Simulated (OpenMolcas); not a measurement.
# C2H8OSi (SMILES CC[SiH2]O): a chain of runs

We compute a single-point energy (HF/ANO-RCC-MB), then the energy (CASSCF(2,2)/ANO-RCC-VDZP), then an energy scan (CASPT2(2,2)/ANO-RCC-VDZP), then an energy scan (SC-NEVPT2(2,2)/ANO-RCC-VDZP), then the energy along one coordinate (MC-PDFT[tPBE](2,2)/ANO-RCC-VDZP) of C2H8OSi. 

Program for the calculation: OpenMolcas 26.06.

## (1) The system as given

The species is C2H8OSi (12 atoms), meant as a singlet with charge 0. SMILES: `CC[SiH2]O`. The coordinates come from a PBE0-D4/def2-TZVP relaxation. This is one conformer, not always the lowest.

Bond lengths: C1–C2 1.526 Å, C2–Si3 1.868 Å, Si3–O4 1.653 Å, C1–H5 1.094 Å, C1–H6 1.093 Å, C1–H7 1.093 Å, C2–H8 1.096 Å, C2–H9 1.097 Å, Si3–H10 1.494 Å, Si3–H11 1.484 Å, O4–H12 0.957 Å. Some angles: C1–C2–Si3 113.6°, C2–Si3–O4 112.4°, C1–C2–H8 110.5°, C1–C2–H9 110.5°, Si3–C2–H8 108.4°, Si3–C2–H9 107.5°, C2–C1–H5 111.5°, C2–C1–H6 111.3°, C2–C1–H7 111.8°, C2–Si3–H10 108.7°.

## (2) The energy at HF/ANO-RCC-MB (DKH2) (run 1)

coord.xyz

```xyz
12

C     -1.462000    -0.315100    -0.130400
C     -0.193100    -0.595200     0.670600
Si     1.348100     0.138200    -0.088600
O      1.258000     1.782700    -0.229600
H     -1.384700    -0.701300    -1.150800
H     -1.659100     0.758300    -0.198700
H     -2.341400    -0.775300     0.326800
H     -0.292100    -0.210900     1.691700
H     -0.031100    -1.675800     0.767200
H      1.555800    -0.473500    -1.435500
H      2.530600    -0.124900     0.769100
H      0.748100     2.137600    -0.957900
```

step1.input

```
* C2H8OSi Hartree-Fock
>>> EXPORT MOLCAS_PRINT=2

&GATEWAY
  Coord = coord.xyz
  Basis = ANO-RCC-MB
  Group = NoSym

&SEWARD

&SCF
  PrOrbitals = 0

&LOCALISATION
  Occupied
  Freeze
  Pipek-Mezey

&LOCALISATION
  FileOrb = $Project.LocOrb
  Virtual
  Pipek-Mezey
```

Run with:

```sh
$ export MOLCAS_MEM=1860
$ pymolcas step1.input > step1.log
```

Log (excerpt; [...] marks lines left out):

```text
--- Start Module: gateway ---
[...]
--- Stop Module: gateway /rc=_RC_ALL_IS_WELL_ ---
[...]
      Basis functions           32
[...]
       Convergence after  10 Iterations
[...]
::    Total SCF energy                               -444.6620059668
[...]
      Total spin, S                                     0.0000000000
[...]
      Total electronic charge=   42.000000
      Total            charge=   -0.000000
[...]
      Dipole Moment (debye):
      Origin of the operator (angstrom)=    0.4879    0.2681    0.0019
                   X= -1.2165E+00               Y= -9.6685E-01               Z= -8.4750E-01           Total=  1.7700E+00
      Quadrupole Moment (debye*angstrom):
[...]
--- Start Module: localisation ---
[...]
--- Stop Module: localisation /rc=_RC_ALL_IS_WELL_ ---
--- Start Module: localisation ---
[...]
--- Stop Module: localisation /rc=_RC_ALL_IS_WELL_ ---
[...]
```

Wall time 3.9 s (1 thread of Arm Neoverse V1, shared host); peak memory 0.38 GiB.

## (3) A single-point energy at CASSCF(2,2)/ANO-RCC-VDZP (DKH2, RICD fitting) (run 2)

coord.xyz is that of step 2.

step2.input

```
&GATEWAY
  Coord=coord.xyz
  Basis=ANO-RCC-MB
  Group=NoSym

&SEWARD

&RASSCF
  FileOrb=$CurrDir/step1.LocOrb
  Alter=2
  1 10 21
  1 22 28
  Spin=1
  Nactel=2 0 0
  Inactive=20
  Ras2=2
  OrbListing=Nothing
>>> COPY $Project.RunFile RUNFIL1
>>> COPY $Project.RasOrb INPORB

&GATEWAY
  Coord=coord.xyz
  Basis=ANO-RCC-VDZP
  Group=NoSym
  RICD

&SEWARD
>>> COPY $Project.RunFile RUNFIL2

&EXPBAS

&RASSCF
  FileOrb=$Project.ExpOrb
  Spin=1
  Nactel=2 0 0
  Inactive=20
  Ras2=2
  OrbListing=Nothing
```

Run with:

```sh
$ export MOLCAS_MEM=1860
$ pymolcas step2.input > step2.log
```

Log (excerpt; [...] marks lines left out):

```text
--- Start Module: gateway ---
[...]
      Basis functions           32
[...]
      Number of active orbitals                  2
[...]
      Spin quantum number                      0.0
[...]
      Active orbitals                            2
[...]
      Number of CSFs                             3
[...]
      Number of root(s) required                 1
[...]
      Convergence after  8 iterations
[...]
      printout of CI-coefficients larger than  0.05 for root  1
      energy=    -444.676476
      conf/sym  11     Coeff  Weight
             1  20   0.99544 0.99090
             3  02  -0.09542 0.00910
      Natural orbitals and occupation numbers for root  1
      sym 1:   1.981791   0.018209
      ************************************************************************************************************************
      *                                                    Final results                                                     *
[...]
::    RASSCF root number  1 Total energy:   -444.67647591
[...]
      Basis functions          100
[...]
      Convergence after 12 iterations
[...]
::    RASSCF root number  1 Total energy:   -445.00475809
[...]
      Total electronic charge=   42.000000
      Total            charge=   -0.000000
[...]
```

It took 12 s on 1 thread of Arm Neoverse V1, shared host; peak memory 0.38 GiB.

## (4) The energy along one coordinate at CASPT2(2,2)/ANO-RCC-VDZP (DKH2, RICD fitting, ipea shift 0.25 Eh, pt2 variant SS) (run 3)

step3.input

```
>>> COPY $CurrDir/step2.RasOrb $Project.RasOrb
>>> ForEach K in (1, 2, 3, 4, 5, 6, 7, 8, 9)

&gateway
  coord=$CurrDir/point$K.xyz
  basis=ANO-RCC-VDZP
  group=NoSym
  ricd

&seward

&rasscf
  fileorb=$Project.RasOrb
  spin=1
  nactel=2 0 0
  inactive=20
  ras2=2
  orblisting=Nothing

&caspt2
  imaginary=0.2
  frozen=8
>>> EndDo
```

Run with:

```sh
$ export MOLCAS_MEM=1860
$ pymolcas step3.input > step3.log
```

Log:

```text
--- Start Module: gateway ---

                                              &GATEWAY

                       available to each process: 1.9 GB of memory, 1 thread

++    Symmetry information:
      ---------------------

                    Character Table for C1

                             E
                    a        1  x, y, xy, Rz, z, xz, Ry, yz, Rx, I
--

++    Basis set information:
      ----------------------

      Basis set label: C.ANO-RCC...3S2P1D.

      Electronic valence basis set:
      ------------------
      Associated Effective Charge   6.000000 au
      Associated Actual Charge      6.000000 au
      Nuclear Model: Point charge

      Shell  nPrim  nBasis  Cartesian Spherical Contaminant
         s      14       3        X
         p       9       2        X
         d       4       1                 X

      Basis set label: SI.ANO-RCC...4S3P1D.

      Electronic valence basis set:
      ------------------
      Associated Effective Charge  14.000000 au
      Associated Actual Charge     14.000000 au
      Nuclear Model: Point charge

      Shell  nPrim  nBasis  Cartesian Spherical Contaminant
         s      17       4        X
         p      12       3        X
         d       5       1                 X

      Basis set label: O.ANO-RCC...3S2P1D.

      Electronic valence basis set:
      ------------------
      Associated Effective Charge   8.000000 au
      Associated Actual Charge      8.000000 au
      Nuclear Model: Point charge

      Shell  nPrim  nBasis  Cartesian Spherical Contaminant
         s      14       3        X
         p       9       2        X
         d       4       1                 X

      Basis set label: H.ANO-RCC...2S1P.

      Electronic valence basis set:
      ------------------
      Associated Effective Charge   1.000000 au
      Associated Actual Charge      1.000000 au
      Nuclear Model: Point charge

      Shell  nPrim  nBasis  Cartesian Spherical Contaminant
         s       8       2        X
         p       4       1        X
--

++    Molecular structure info:
      -------------------------

                    ************************************************
                    **** Cartesian Coordinates / bohr, angstrom ****
                    ************************************************

     Center  Label                x              y              z                     x              y              z
        1      C1              -2.748119      -0.668698      -0.439947             -1.454242      -0.353860      -0.232810
        2      C2              -0.350246      -1.198011       1.073723             -0.185342      -0.633960       0.568190
        3      SI3              2.562200       0.187914      -0.360957              1.355858       0.099440      -0.191010
[... 8 lines of this table left out ...]
       12      H12              1.428365       3.966233      -2.003696              0.755858       2.098840      -1.060310

                    ***************************************
                    *    InterNuclear Distances / bohr    *
                    ***************************************

               1 C1            2 C2            3 SI3           4 O4            5 H5            6 H6
    1 C1       0.000000
    2 C2       2.884643        0.000000
    3 SI3      5.379546        3.530076        0.000000
    4 O4       6.493899        5.532239        3.123700        0.000000
[... 7 lines of this table left out ...]
   12 H12      6.432022        6.269240        4.273156        1.808985        6.662715        5.435539

               7 H7            8 H8            9 H9           10 H10          11 H11          12 H12
    7 H7       0.000000
    8 H8       4.773618        0.000000
    9 H9       4.759086        3.310395        0.000000
   10 H10      8.102707        6.882100        5.610821        0.000000
   11 H11      9.325953        5.614179        5.658965        4.602567        0.000000
   12 H12      8.383327        6.973537        8.045251        5.243207        6.346426        0.000000

                    *******************************************
                    *    InterNuclear Distances / angstrom    *
                    *******************************************

               1 C1            2 C2            3 SI3           4 O4            5 H5            6 H6
    1 C1       0.000000
    2 C2       1.526488        0.000000
    3 SI3      2.846733        1.868036        0.000000
    4 O4       3.436423        2.927535        1.652991        0.000000
[... 7 lines of this table left out ...]
   12 H12      3.403680        3.317539        2.261257        0.957274        3.525757        2.876363

               7 H7            8 H8            9 H9           10 H10          11 H11          12 H12
    7 H7       0.000000
    8 H8       2.526090        0.000000
    9 H9       2.518400        1.751786        0.000000
   10 H10      4.287768        3.641850        2.969118        0.000000
   11 H11      4.935082        2.970896        2.994595        2.435573        0.000000
   12 H12      4.436265        3.690237        4.257363        2.774585        3.358384        0.000000

[... 169 lines left out ...]
      Convergence after 10 iterations
[... 12 lines left out ...]
      conf/sym  11     Coeff  Weight
[... 14 lines left out ...]
      RASSCF energy for state  1                   -444.99368324
[... 42 lines left out ...]
      Dipole Moment (debye):
[... 114 lines left out ...]
      Imaginary shift                            0.20
[... 51 lines left out ...]
      Total energy:            -445.5786085414
[... 313 lines left out ...]
                                         RASSCF iterations: Energy and convergence statistics
[... 21 lines left out ...]
      energy=    -445.004762
[... 11 lines left out ...]
++    Final optimization conditions:
[... 17 lines left out ...]
      Von Neumann Entropy (Root   1) =  0.07285
[... 101 lines left out ...]
 ###    WARNING: User changed nr of frozen orbitals.                         ###
[... 88 lines left out ...]
      Reference energy:        -445.0047618741
[... 248 lines left out ...]
      Nuclear repulsion energy =  176.01969102
[... 89 lines left out ...]
      printout of CI-coefficients larger than  0.05 for root  1
[... 9 lines left out ...]
      *                                                    Final results                                                     *
[... 19 lines left out ...]
::    RASSCF root number  1 Total energy:   -445.00064717
[... 90 lines left out ...]
      Spin density orbitals for root   1 are written to the SPDORB.1 file
[... 98 lines left out ...]
  FINAL CASPT2 RESULT:
[... 25 lines left out ...]
::    CASPT2 Root  1     Total energy:   -445.58380422
[... 311 lines left out ...]
      Note: transformation to natural orbitals
[... 8 lines left out ...]
      Natural orbitals and occupation numbers for root  1
[... 20 lines left out ...]
      Final state energy(ies):
[... 92 lines left out ...]
      Natural orbitals for root   1 are written to the RASORB.1 file
[... 72 lines left out ...]
 Compute H0 matrices for state    1
[... 34 lines left out ...]
      Reference weight:           0.83690
[... 321 lines left out ...]
      Convergence after 10 iterations
[... 12 lines left out ...]
      conf/sym  11     Coeff  Weight
[... 14 lines left out ...]
      RASSCF energy for state  1                   -444.94845359
[... 42 lines left out ...]
      Dipole Moment (debye):
[... 114 lines left out ...]
      Imaginary shift                            0.20
[... 49 lines left out ...]
      Total energy:            -445.5280728014
[... 308 lines left out ...]
                                         RASSCF iterations: Energy and convergence statistics
[... 21 lines left out ...]
      energy=    -444.910934
[... 11 lines left out ...]
++    Final optimization conditions:
[... 17 lines left out ...]
      Von Neumann Entropy (Root   1) =  0.37460
[... 101 lines left out ...]
 ###    WARNING: User changed nr of frozen orbitals.                         ###
[... 87 lines left out ...]
      Reference energy:        -444.9109342616
[... 243 lines left out ...]
      Nuclear repulsion energy =  173.69382998
[... 89 lines left out ...]
      printout of CI-coefficients larger than  0.05 for root  1
[... 9 lines left out ...]
      *                                                    Final results                                                     *
[... 19 lines left out ...]
::    RASSCF root number  1 Total energy:   -444.87831730
[... 90 lines left out ...]
      Spin density orbitals for root   1 are written to the SPDORB.1 file
[... 96 lines left out ...]
  FINAL CASPT2 RESULT:
[... 25 lines left out ...]
::    CASPT2 Root  1     Total energy:   -445.45339308
[... 306 lines left out ...]
      Note: transformation to natural orbitals
[... 8 lines left out ...]
      Natural orbitals and occupation numbers for root  1
[... 20 lines left out ...]
      Final state energy(ies):
[... 92 lines left out ...]
      Natural orbitals for root   1 are written to the RASORB.1 file
[... 72 lines left out ...]
 Compute H0 matrices for state    1
[... 32 lines left out ...]
      Reference weight:           0.83715
[... 316 lines left out ...]
      Convergence after  9 iterations
[... 12 lines left out ...]
      conf/sym  11     Coeff  Weight
[... 14 lines left out ...]
      RASSCF energy for state  1                   -444.84498095
[... 42 lines left out ...]
      Dipole Moment (debye):
[... 22 lines left out ...]
                   C1       C2       SI3      O4       H5       H6       H7       H8       H9       H10
      Nuclear      6.0000   6.0000  14.0000   8.0000   1.0000   1.0000   1.0000   1.0000   1.0000   1.0000
      Electronic  -6.1903  -6.4412 -12.9817  -8.7956  -1.0065  -0.9129  -0.9030  -0.8939  -0.8984  -1.1708

      Total       -0.1903  -0.4412   1.0183  -0.7956  -0.0065   0.0871   0.0970   0.1061   0.1016  -0.1708

                   H11      H12
      Nuclear      1.0000   1.0000
      Electronic  -1.1518  -0.6539

      Total       -0.1518   0.3461
--

      Natural Bond Order analysis for root number:  1

++    Natural Bond Order analysis
      ---------------------------
      Based on LoProp computed density
      -------------------------------------------------------------------------------------
      Atom A       Atom B       Bond Order
        C2           SI3            0.777
      -------------------------------------------------------------------------------------
      NBO located      1.554 electrons involved in    1 bonds.
      NBO located      0.998 non-bonded electrons on atom C1
      NBO located      0.990 non-bonded electrons on atom C2
      NBO located      0.958 non-bonded electrons on atom SI3
      NBO located      0.997 non-bonded electrons on atom SI3
      NBO located      1.000 non-bonded electrons on atom SI3
      NBO located      1.000 non-bonded electrons on atom SI3
      NBO located      1.000 non-bonded electrons on atom SI3
      NBO located      0.999 non-bonded electrons on atom O4
      The remaining   15.118 electrons are to be considered as diffuse
--

--

      Average orbitals are written to the RASORB file
      Natural orbitals for root   1 are written to the RASORB.1 file
      Spin density orbitals for root   1 are written to the SPDORB.1 file

--- Stop Module: rasscf /rc=_RC_ALL_IS_WELL_ ---
--- Module rasscf spent 3 seconds ---

--- Start Module: caspt2 ---

                                              &CASPT2

                       available to each process: 1.9 GB of memory, 1 thread

 ###############################################################################
 ###    WARNING: User changed nr of frozen orbitals.                         ###
 ###############################################################################

++    Wave function specifications:
      -----------------------------

      Number of closed shell electrons          24
      Number of electrons in active shells       2
      Max number of holes in RAS1 space          0
      Max number of electrons in RAS3 space      0
      Number of inactive orbitals               12
      Number of active orbitals                  2
      Number of secondary orbitals              78
      Spin quantum number                      0.0
      State symmetry                             1
      Number of CSFs                             3
      Number of CASSCF root(s) available         1
      CASPT2 state passed to geometry opt.       1
      A file JOBMIX will be created
      This is a CASSCF or RASSCF reference function
--

++    Orbital specifications:
      -----------------------

      Symmetry species                           1
                                                 a
      Frozen orbitals                            8
      Inactive orbitals                         12
      Active orbitals                            2
      Secondary orbitals                        78
      Deleted orbitals                           0
      Number of basis functions                100
--

++    CASPT2 specifications:
      ----------------------

      Type of calculation                        SS-CASPT2
      Fock operator                              state-specific
      IPEA shift                                 0.25
      Real shift                                 0.00
      Imaginary shift                            0.20
      The input orbitals will be transformed to quasi-canonical
--

--------------------------------------------------------------------------------
 Estimated memory requirements:
  POLY3 :                   250070
  RHS:                      764492
  SIGMA :                   730636
  PRPCTL:                        0
 Available workspace:    232483062

++ CASPT2 computation for group   1

********************************************************************************
 Multi-State initialization phase begins for group   1
--------------------------------------------------------------------------------
********************************************************************************
 Compute H0 matrices for state    1
--------------------------------------------------------------------------------
--------------------------------------------------------------------------------
 H0 matrices have been computed.

********************************************************************************
  CASPT2 EQUATION SOLUTION
--------------------------------------------------------------------------------

  Total nr of CASPT2 parameters:
   Before reduction:      627750
   After  reduction:      614079

 Variance of |WF0>:       1.9614526885

 The contributions to the second order correlation energy in atomic units.
-----------------------------------------------------------------------------------------------------------------------------
  IT.      VJTU        VJTI        ATVX        AIVX        VJAI        BVAT        BJAT        BJAI        TOTAL       RNORM
-----------------------------------------------------------------------------------------------------------------------------
   1     0.000000   -0.000061   -0.000000   -0.005955   -0.008974   -0.000242   -0.033091   -0.518770   -0.567094    0.001263
   2     0.000000   -0.000062   -0.000000   -0.006001   -0.008980   -0.000242   -0.033119   -0.518784   -0.567189    0.000140
   3     0.000000   -0.000062   -0.000000   -0.006002   -0.008980   -0.000242   -0.033118   -0.518783   -0.567188    0.000017
   4     0.000000   -0.000062   -0.000000   -0.006002   -0.008980   -0.000242   -0.033118   -0.518783   -0.567186    0.000002
-----------------------------------------------------------------------------------------------------------------------------

  FINAL CASPT2 RESULT:

      Reference energy:        -444.8449809494
      E2 (Non-variational):      -0.5671864018
      Shift correction:          -0.0030479184
      E2 (Variational):          -0.5702343201
      Total energy:            -445.4152152695
      Residual norm:              0.0000003341
      Reference weight:           0.83822

      Contributions to the CASPT2 correlation energy
      Active & Virtual Only:         -0.0002423608
      One Inactive Excited:          -0.0391198799
      Two Inactive Excited:          -0.5278241610

++ Denominators, etc.
--------------------------------------------------------------------------------------------------------------
 Report on small energy denominators, large coefficients, and large energy contributions.
CASE  SYMM ACTIVE-MIX  NON-ACTIVE INDICES          DENOMINATOR     RHS VALUE       COEFFICIENT     CONTRIBUTION
--

   (Skipping property calculation,
    use PROP keyword to activate)
--

  Total CASPT2 energies:
::    CASPT2 Root  1     Total energy:   -445.41521527

  A NEW JOBIPH FILE NAMED 'JOBMIX' IS PREPARED.
********************************************************************************
--- Stop Module: caspt2 /rc=_RC_ALL_IS_WELL_ ---
--- Module caspt2 spent 1 second ---

>>> END FOREACH

.##################.
.# Happy landing! #.
.##################.

    Timing: Wall=80.95 User=74.77 System=6.05
```

It took 82 s on 1 thread of Arm Neoverse V1, shared host; peak memory 0.086 GiB.

The scan, from its lowest point:

| H5–C1 (Å) | energy (kJ/mol) |
| --- | --- |
| 0.984 | 26.9 |
| 1.094 | 0.0 |
| 1.203 | 13.2 |
| 1.367 | 67.9 |
| 1.586 | 159.6 |
| 1.859 | 264.1 |
| 2.188 | 355.6 |
| 2.625 | 422.6 |
| 3.281 | 455.9 |

[end of part 1 of 3]
